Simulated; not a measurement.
# InAg2Sb2 (element-swapped structure): how the settings move a single-point run

Aim: see which settings change the result for InAg2Sb2 (element-swapped structure), by how much, and at what cost.

Computed with an electronic-structure code (reference: DFT PBEsol, plane waves, PAW, scalar-relativistic, no spin polarisation, unless a step's input says otherwise).

**1. Starting point**

It takes space group P-3m1 (No. 164, trigonal). The conventional cell has a = 4.828 Å, b = 4.828 Å, c = 7.829 Å, α = 90.00°, β = 90.00°, γ = 120.00°. Around Sb (site symmetry 3m) lie 4 Ag at 2.95 to 3.03 Å and 3 In at 3.38 Å. In (site symmetry -3m) has 6 Sb at 3.38 Å as nearest neighbours. Around Ag (site symmetry 3m) lie 4 Sb at 2.95 to 3.03 Å.

Structure file:

```
CELL_PARAMETERS angstrom
4.82798 0.00000 0.00000
-2.41399 4.18115 0.00000
0.00000 0.00000 7.82859
ATOMIC_POSITIONS crystal
Sb 0.66670 0.33330 0.24529
Sb 0.33330 0.66670 0.75471
In 0.00000 0.00000 0.00000
Ag 0.66670 0.33330 0.63170
Ag 0.33330 0.66670 0.36830
```

**2. Baseline**

File input.yaml:

```yaml
crystal:
  lattice:
    - [4.827979, 0.0, 0.0]
    - [-2.413989, 4.181154, 0.0]
    - [0.0, 0.0, 7.828594]
  atoms:
    - { symbol: Sb, position: [0.6667, 0.3333, 0.24529] }
    - { symbol: Sb, position: [0.3333, 0.6667, 0.75471] }
    - { symbol: In, position: [0.0, 0.0, 0.0] }
    - { symbol: Ag, position: [0.6667, 0.3333, 0.6317] }
    - { symbol: Ag, position: [0.3333, 0.6667, 0.3683] }
  symmetry: { tolerance: 0.0003 }
kpoints:
  mp_grid: { grid: [4, 4, 3], shift: [0, 0, 0] }
magnetization:
  spin_polarized: false
scf:
  occupations: { method: fermi_dirac }
hamiltonian:
  pseudopotentials: { kind: paw }
  xc: pbesol
basis:
  ecutwfc: 420
output:
  forces: true
  stress: true
  eigenvalues: true
```

Started as:

```console
$ dft run input.yaml --threads 1 --pin off --max-ram 2560MiB --backend cpu --events-out ev --progress --plain --runs-dir out
```

Log (excerpt; [...] marks lines left out):

```text
Warning: the atoms were moved onto the symmetric positions of the space group found under crystal.symmetry.tolerance 3.0e-4 (fractional; no operation is sought that the atoms, as they stand in a round, miss by more than twice it, and no atom is moved by as much as it), and the run uses [...]
Warning: RAYON_NUM_THREADS=1 ignored (pool sized by the plan → 1); use --threads N
[...]
Pseudopotentials: kind: paw
Pseudopotential: Sb, paw, valence charge 15, recommended cutoff 420 eV (normal), Sb.paw
Pseudopotential: In, paw, valence charge 13, recommended cutoff 420 eV (normal), In.paw
Pseudopotential: Ag, paw, valence charge 19, recommended cutoff 420 eV (normal), Ag.paw
Functional definition: PBEsol
[...]
Crystal: 5 atoms, lattice volume = 158.032 Å³
Basis set: ecut = 420 eV, 3027 PW (Γ), exchange–correlation on 72×72×108 points (8 copies of the dense FFT grid, shifted against one another)
Bands: 49, of which v1, the nominal top of the filled ones, is band 41 counted from 1 (40 counted from 0)
Symmetry: 12 space group operations
Space group: P-3m1 (ITA 164), of the structure as read, at distance tolerance 1.6e-3 Å
k-points: 9 of 48
[...]
SCF iter   1: F=—  HF=-33384.344019 eV  |F-HF|=—  |Δ(HF+E_count)|=         —  Δρ=4.85e-3  dr2=3.88e-2  ethr=1.77e-3  ⟨swp⟩=7.0  Hψ=1650  notcnv=0  defer=5
[...]
SCF iter   7: F=-33384.334217 eV  HF=-33384.334217 eV  |F-HF|=4.69e-8  |Δ(HF+E_count)|=   2.25e-8  Δρ=4.77e-6  dr2=6.08e-8  ethr=1.23e-10  ⟨swp⟩=9.9  Hψ=1831  notcnv=0
[...]
SCF converged after 7 iterations
Free energy (F): -33384.334217 eV
[...]
E sigma→0 (E₀):  -33384.265989 eV
Entropy (-TS):   -0.136456 eV (-27.291 meV/atom)
Fermi energy:    7.736939 eV
[...]
--- Forces (eV/Å), atoms counted from 1 ---
  atom   1  Sb     0.00000000    -0.00000000     0.43576628
  atom   2  Sb    -0.00000000     0.00000000    -0.43576628
  atom   3  In    -0.00000000     0.00000000     0.00000000
  atom   4  Ag    -0.00000000    -0.00000000    -0.36932920
  atom   5  Ag     0.00000000     0.00000000     0.36932920
[...]
--- Stress (GPa, compression-positive) ---
       -8.207801       0.000000      -0.000000
        0.000000      -8.207801      -0.000000
       -0.000000      -0.000000      -6.773131
  P = ⅓ Tr σ = -7.7296 GPa (-77.296 kbar)
--- Band table (eV; the first three rows and the last of 9) ---
[...]
```

Wall time 3.6 s (1 thread of Intel Xeon Platinum 8488C (Sapphire Rapids), shared host); peak memory 0.5 GiB.

**3. Changing settings: ecutwfc 350 eV**

input.yaml, as its differences from that of step 2:

```diff
@@ -22,3 +22,3 @@
 basis:
-  ecutwfc: 420
+  ecutwfc: "350 eV"
 output:
@@ -27 +27,5 @@
   eigenvalues: true
+  write_density: true
+  write_potential: true
+  elf: true
+  volumetric_format: npy
```

Started as:

```console
$ dft run input.yaml --threads 1 --pin off --max-ram 2560MiB --backend cpu --events-out ev --progress --plain --runs-dir out
```

Log (excerpt; [...] marks lines left out):

```text
Warning: the atoms were moved onto the symmetric positions of the space group found under crystal.symmetry.tolerance 3.0e-4 (fractional; no operation is sought that the atoms, as they stand in a round, miss by more than twice it, and no atom is moved by as much as it), and the run uses [...]
Warning: basis.ecutwfc = 350 eV is below the records' recommended 420 eV, and the density's cutoff is lower with it unless basis.ecutrho_ratio is high enough to keep the records' density cutoff: compare with a run at a higher cutoff
Warning: RAYON_NUM_THREADS=1 ignored (pool sized by the plan → 1); use --threads N
[...]
[... 5 set-up lines as earlier in the session ...]
[...]
Crystal: 5 atoms, lattice volume = 158.032 Å³
Basis set: ecut = 350 eV, 2345 PW (Γ), exchange–correlation on 60×60×96 points (8 copies of the dense FFT grid, shifted against one another)
Bands: 49, of which v1, the nominal top of the filled ones, is band 41 counted from 1 (40 counted from 0)
[... 2 set-up lines as earlier in the session ...]
k-points: 9 of 48
[...]
SCF iter   1: F=—  HF=-33384.327062 eV  |F-HF|=—  |Δ(HF+E_count)|=         —  Δρ=4.99e-3  dr2=4.01e-2  ethr=1.77e-3  ⟨swp⟩=6.8  Hψ=1632  notcnv=0  defer=3
[...]
SCF iter   7: F=-33384.316747 eV  HF=-33384.316747 eV  |F-HF|=4.56e-8  |Δ(HF+E_count)|=   8.56e-9  Δρ=4.72e-6  dr2=6.02e-8  ethr=1.23e-10  ⟨swp⟩=13.8  Hψ=3020  notcnv=0
[...]
SCF converged after 7 iterations
Free energy (F): -33384.316747 eV
[...]
E sigma→0 (E₀):  -33384.248513 eV
Entropy (-TS):   -0.136468 eV (-27.294 meV/atom)
Fermi energy:    7.737178 eV
[...]
--- Forces (eV/Å), atoms counted from 1 ---
  atom   1  Sb     0.00000000    -0.00000000     0.43710623
  atom   2  Sb    -0.00000000     0.00000000    -0.43710623
  atom   3  In    -0.00000000     0.00000000     0.00000000
  atom   4  Ag    -0.00000000    -0.00000000    -0.37006516
  atom   5  Ag     0.00000000     0.00000000     0.37006516
[...]
--- Stress (GPa, compression-positive) ---
       -8.207545       0.000000      -0.000000
        0.000000      -8.207545      -0.000000
       -0.000000      -0.000000      -6.767088
  P = ⅓ Tr σ = -7.7274 GPa (-77.274 kbar)
--- Band table (eV; the first three rows and the last of 9) ---
[...]
```

Run time: 3.4 s. Hardware: 1 thread of Intel Xeon Platinum 8488C (Sapphire Rapids), shared host; peak memory 0.47 GiB.

Changing the cutoff moves the energy by +3.5 meV/atom. The lower cutoff gives the higher energy: the smaller basis describes the state less well. The log warns that the cutoff is under what these potentials recommend, so the shift is basis error. The variant is not converged in its settings.

**4. Variant: hubbard.sites [{species: Ag, l: d, u_eff: 1.0}], hubbard.double_counting amf**

input.yaml, as its differences from that of step 2:

```diff
@@ -21,2 +21,3 @@
   xc: pbesol
+  hubbard: { sites: [{ species: Ag, l: d, u_eff: 1.0 }], double_counting: amf }
 basis:
```

Started as:

```console
$ dft run input.yaml --threads 1 --pin off --max-ram 2560MiB --backend cpu --events-out ev --progress --plain --runs-dir out
```

Log (excerpt; [...] marks lines left out):

```text
Warning: the atoms were moved onto the symmetric positions of the space group found under crystal.symmetry.tolerance 3.0e-4 (fractional; no operation is sought that the atoms, as they stand in a round, miss by more than twice it, and no atom is moved by as much as it), and the run uses [...]
Warning: RAYON_NUM_THREADS=1 ignored (pool sized by the plan → 1); use --threads N
Sb: projections on atomic orbitals take those of the free atom [Kr] 4d10 5s2 5p3, of charge +0.00 (hamiltonian.pseudopotentials.projection_atoms); the dataset's partial waves leave at most 3.6e-6 of an orbital's norm unspanned inside its sphere
In: projections on atomic orbitals take those of the free atom [Kr] 4d10 5s2 5p1, of charge +0.00 (hamiltonian.pseudopotentials.projection_atoms); the dataset's partial waves leave at most 3.8e-6 of an orbital's norm unspanned inside its sphere
[...]
SCF iter   1: F=—  HF=-33384.937281 eV  |F-HF|=—  |Δ(HF+E_count)|=         —  Δρ=3.52e-2  dr2=2.82e0  ethr=3.10e-3  ⟨swp⟩=7.2  Hψ=1606  notcnv=0  defer=1
[...]
SCF iter   9: F=-33384.334783 eV  HF=-33384.334783 eV  |F-HF|=3.40e-8  |Δ(HF+E_count)|=   5.41e-8  Δρ=4.40e-6  dr2=4.41e-8  ethr=1.23e-10  ⟨swp⟩=10.8  Hψ=1913  notcnv=0
[...]
SCF converged after 9 iterations
Free energy (F): -33384.334783 eV
[...]
E sigma→0 (E₀):  -33384.266569 eV
Entropy (-TS):   -0.136426 eV (-27.285 meV/atom)
Fermi energy:    7.737130 eV
[...]
DFT+U double counting: amf (around mean field; hamiltonian.hubbard.double_counting)
--- Forces (eV/Å), atoms counted from 1 ---
  atom   1  Sb     0.00000000    -0.00000000     0.43632148
  atom   2  Sb    -0.00000000     0.00000000    -0.43632148
  atom   3  In     0.00000000     0.00000000     0.00000000
  atom   4  Ag    -0.00000000    -0.00000000    -0.36912102
  atom   5  Ag     0.00000000     0.00000000     0.36912102
[...]
--- Stress (GPa, compression-positive) ---
       -8.209022       0.000000      -0.000000
        0.000000      -8.209022      -0.000000
       -0.000000      -0.000000      -6.773976
  P = ⅓ Tr σ = -7.7307 GPa (-77.307 kbar)
--- Band table (eV; the first three rows and the last of 9) ---
[...]
Occupation matrices written to <dir>
```

It took 6.7 s on 1 thread of Intel Xeon Platinum 8488C (Sapphire Rapids), shared host; peak memory 0.54 GiB.

Changing the Hubbard U leaves the energy as it was (-0.1 meV/atom). Cost: 9 SCF cycles against 7, 6.7 s against 3.6 s.

**5. Variant: mp_grid.grid [3, 3, 2], mp_grid.shift [0.5, 0.5, 0.5]**

input.yaml, as its differences from that of step 2:

```diff
@@ -13,3 +13,3 @@
 kpoints:
-  mp_grid: { grid: [4, 4, 3], shift: [0, 0, 0] }
+  mp_grid: { grid: [3, 3, 2], shift: [0.5, 0.5, 0.5] }
 magnetization:
```

Started as:

```console
$ dft run input.yaml --threads 1 --pin off --max-ram 2560MiB --backend cpu --events-out ev --progress --plain --runs-dir out
```

Log (excerpt; [...] marks lines left out):

```text
Warning: the atoms were moved onto the symmetric positions of the space group found under crystal.symmetry.tolerance 3.0e-4 (fractional; no operation is sought that the atoms, as they stand in a round, miss by more than twice it, and no atom is moved by as much as it), and the run uses [...]
Warning: crystal.symmetry: narrowed to the stabiliser of the k-point mesh — unitary ops 12 → 4; excluded 8 operations that carry a point of the 3×3×2 mesh (shift [0.5, 0.5, 0.5]) off the mesh (the run samples exactly the mesh kpoints.mp_grid names, as under crystal.symmetry.detect: false, [...]
Warning: RAYON_NUM_THREADS=1 ignored (pool sized by the plan → 1); use --threads N
[...]
[... 5 set-up lines as earlier in the session ...]
[...]
Crystal: 5 atoms, lattice volume = 158.032 Å³
Basis set: ecut = 420 eV, 3027 PW (Γ), exchange–correlation on 72×72×108 points (8 copies of the dense FFT grid, shifted against one another)
Bands: 49, of which v1, the nominal top of the filled ones, is band 41 counted from 1 (40 counted from 0)
Symmetry: 4 space group operations
k-points: 6 of 18
[...]
SCF iter   1: F=—  HF=-33384.537895 eV  |F-HF|=—  |Δ(HF+E_count)|=         —  Δρ=4.77e-3  dr2=4.11e-2  ethr=1.77e-3  ⟨swp⟩=6.8  Hψ=1082  notcnv=0  defer=1
[...]
SCF iter   7: F=-33384.527121 eV  HF=-33384.527121 eV  |F-HF|=3.94e-8  |Δ(HF+E_count)|=   6.18e-8  Δρ=5.31e-6  dr2=6.09e-8  ethr=1.23e-10  ⟨swp⟩=10.2  Hψ=1364  notcnv=0
[...]
SCF converged after 7 iterations
Free energy (F): -33384.527121 eV
[...]
E sigma→0 (E₀):  -33384.474671 eV
Entropy (-TS):   -0.104900 eV (-20.980 meV/atom)
Fermi energy:    7.721245 eV
[...]
--- Forces (eV/Å), atoms counted from 1 ---
  atom   1  Sb    -0.01296899     0.00748765     0.38115611
  atom   2  Sb     0.01296899    -0.00748765    -0.38115611
  atom   3  In    -0.00000000     0.00000000     0.00000000
  atom   4  Ag    -0.01992575     0.01150414    -0.32395819
  atom   5  Ag     0.01992575    -0.01150414     0.32395819
[...]
--- Stress (GPa, compression-positive) ---
       -8.599956       1.084074       0.664435
        1.084074      -7.348175      -0.383612
        0.664435      -0.383612      -8.278082
  P = ⅓ Tr σ = -8.0754 GPa (-80.754 kbar)
--- Band table (eV; the first three rows and the last of 6) ---
[...]
```

It took 3.6 s on 1 thread of Intel Xeon Platinum 8488C (Sapphire Rapids), shared host; peak memory 0.48 GiB.

Changing the k-point mesh moves the energy by -38.6 meV/atom, and the pressure goes from -7.7 to -8.1 GPa and the largest force goes from 0.44 to 0.38 eV/Å. Sampling errors of the energy have no fixed sign. The variant is not converged in its settings.

**6. Changing settings: ecutwfc 200 eV, accuracy high**

input.yaml, as its differences from that of step 2:

```diff
@@ -22,3 +22,3 @@
 basis:
-  ecutwfc: 420
+  ecutwfc: "200 eV"
 output:
@@ -27 +27,2 @@
   eigenvalues: true
+accuracy: high
```

Started as:

```console
$ dft run input.yaml --threads 1 --pin off --max-ram 2560MiB --backend cpu --events-out ev --progress --plain --runs-dir out
```

Log (excerpt; [...] marks lines left out):

```text
Warning: the atoms were moved onto the symmetric positions of the space group found under crystal.symmetry.tolerance 3.0e-4 (fractional; no operation is sought that the atoms, as they stand in a round, miss by more than twice it, and no atom is moved by as much as it), and the run uses [...]
Warning: basis.ecutwfc = 200 eV is below the records' recommended 420 eV, and the density's cutoff is lower with it unless basis.ecutrho_ratio is high enough to keep the records' density cutoff: compare with a run at a higher cutoff
Warning: RAYON_NUM_THREADS=1 ignored (pool sized by the plan → 1); use --threads N
[...]
[... 5 set-up lines as earlier in the session ...]
[...]
Crystal: 5 atoms, lattice volume = 158.032 Å³
Basis set: ecut = 200 eV, 1015 PW (Γ), exchange–correlation on 54×54×90 points (8 copies of the dense FFT grid, shifted against one another)
Bands: 49, of which v1, the nominal top of the filled ones, is band 41 counted from 1 (40 counted from 0)
[... 2 set-up lines as earlier in the session ...]
k-points: 9 of 48
[...]
SCF iter   1: F=—  HF=-33338.860807 eV  |F-HF|=—  |Δ(HF+E_count)|=         —  Δρ=1.04e-1  dr2=9.09e0  ethr=1.77e-3  ⟨swp⟩=6.7  Hψ=1598  notcnv=0  defer=2
[...]
SCF iter  11: F=-33334.369548 eV  HF=-33334.369548 eV  |F-HF|=7.28e-12  |Δ(HF+E_count)|=  1.09e-10  Δρ=1.40e-7  dr2=3.09e-11  ethr=1.00e-12  ⟨swp⟩=4.0  Hψ=1371  notcnv=0
[...]
SCF converged after 11 iterations
Free energy (F): -33334.369548 eV
[...]
E sigma→0 (E₀):  -33334.298194 eV
Entropy (-TS):   -0.142709 eV (-28.542 meV/atom)
Fermi energy:    7.768934 eV
[...]
--- Forces (eV/Å), atoms counted from 1 ---
  atom   1  Sb     0.00000000    -0.00000000    -0.00912696
  atom   2  Sb     0.00000000     0.00000000     0.00912696
  atom   3  In     0.00000000     0.00000000     0.00000000
  atom   4  Ag    -0.00000000    -0.00000000    -0.28864995
  atom   5  Ag     0.00000000     0.00000000     0.28864995
[...]
--- Stress (GPa, compression-positive) ---
       -6.161074       0.000000      -0.000000
        0.000000      -6.161074      -0.000000
       -0.000000      -0.000000      -4.515363
  P = ⅓ Tr σ = -5.6125 GPa (-56.125 kbar)
--- Band table (eV; the first three rows and the last of 9) ---
[...]
```

Wall time 2.3 s (1 thread of Intel Xeon Platinum 8488C (Sapphire Rapids), shared host); peak memory 0.41 GiB.

Changing the cutoff and accuracy level moves the energy by +9.99 eV/atom, and the pressure goes from -7.7 to -5.6 GPa and the largest force goes from 0.44 to 0.29 eV/Å. The log warns that the cutoff is under what these potentials recommend, so the shift holds truncation error. Cost: 11 SCF cycles against 7, 2.3 s against 3.6 s. The variant is not converged in its settings.

**7. Side by side**

| run | ending | energy change | pressure (GPa) | gap (eV) | force (eV/Å) | cycles | time |
| --- | --- | --- | --- | --- | --- | --- | --- |
| reference | converged | 0 | -7.7 | 0.00 | 0.44 | 7 | 3.6 s |
| 1: ecutwfc 350 eV | converged | +3.5 meV/atom | -7.7 | 0.00 | 0.44 | 7 | 3.4 s |
| 2: hubbard.sites [{species: Ag, l: d, u_eff: 1.0}], hubbard.double_counting amf | converged | -0.1 meV/atom (U changed: no physical gain or loss) | -7.7 | 0.00 | 0.44 | 9 | 6.7 s |
| 3: mp_grid.grid [3, 3, 2], mp_grid.shift [0.5, 0.5, 0.5] | converged | -38.6 meV/atom | -8.1 | 0.00 | 0.38 | 7 | 3.6 s |
| 4: ecutwfc 200 eV, accuracy high | converged | +9.99 eV/atom | -5.6 | 0.00 | 0.29 | 11 | 2.3 s |

Times don't compare one to one where runs were asked for different outputs or read a saved state (see the inputs); cycles may leave out searches for a lower state.

Residual by cycle in the longest SCF loop of each run; runs are numbered as in the table. The quantity is the density residual dr2, in eV.

| cycle | reference | run 1 | run 2 | run 3 | run 4 |
| --- | --- | --- | --- | --- | --- |
| 1 | 0.0388 | 0.0401 | 2.82 | 0.0411 | 9.09 |
| 2 | 0.0198 | 0.0197 | 1.07 | 0.0199 | 5.26 |
| 3 | 7.2e-4 | 6.7e-4 | 0.0228 | 0.00111 | 0.0218 |
| 4 | 3.9e-5 | 4.1e-5 | 0.0026 | 7.0e-5 | 0.00553 |
| 5 | 5.3e-6 | 5.4e-6 | 3.2e-4 | 8.2e-6 | 5.4e-4 |
| 6 | 3.6e-7 | 3.4e-7 | 2.8e-5 | 4.6e-7 | 4.8e-5 |
| 7 | 6.1e-8 | 6.0e-8 | 2.6e-6 | 6.1e-8 | 2.9e-6 |
| 8 | - | - | 3.5e-7 | - | 2.2e-7 |
| 9 | - | - | 4.4e-8 | - | 2.3e-8 |
| 10 | - | - | - | - | 5.3e-10 |
| 11 | - | - | - | - | 3.1e-11 |

**Reading.** Of the converged runs whose energies compare with the reference's, «ecutwfc 200 eV, accuracy high» moves the energy most (+9.99 eV/atom). Runs 1 and 4 ran under the cutoff that the potentials recommend, as the log warns, so basis error is mixed into their values. A changed U is a change of model: its shifts are not errors of convergence.

The reference has limits of its own: it is run without spin, though an odd electron count or open d shells could carry moments; its mesh is coarse for a cell with so small a gap or none; the structure is made up and not relaxed.
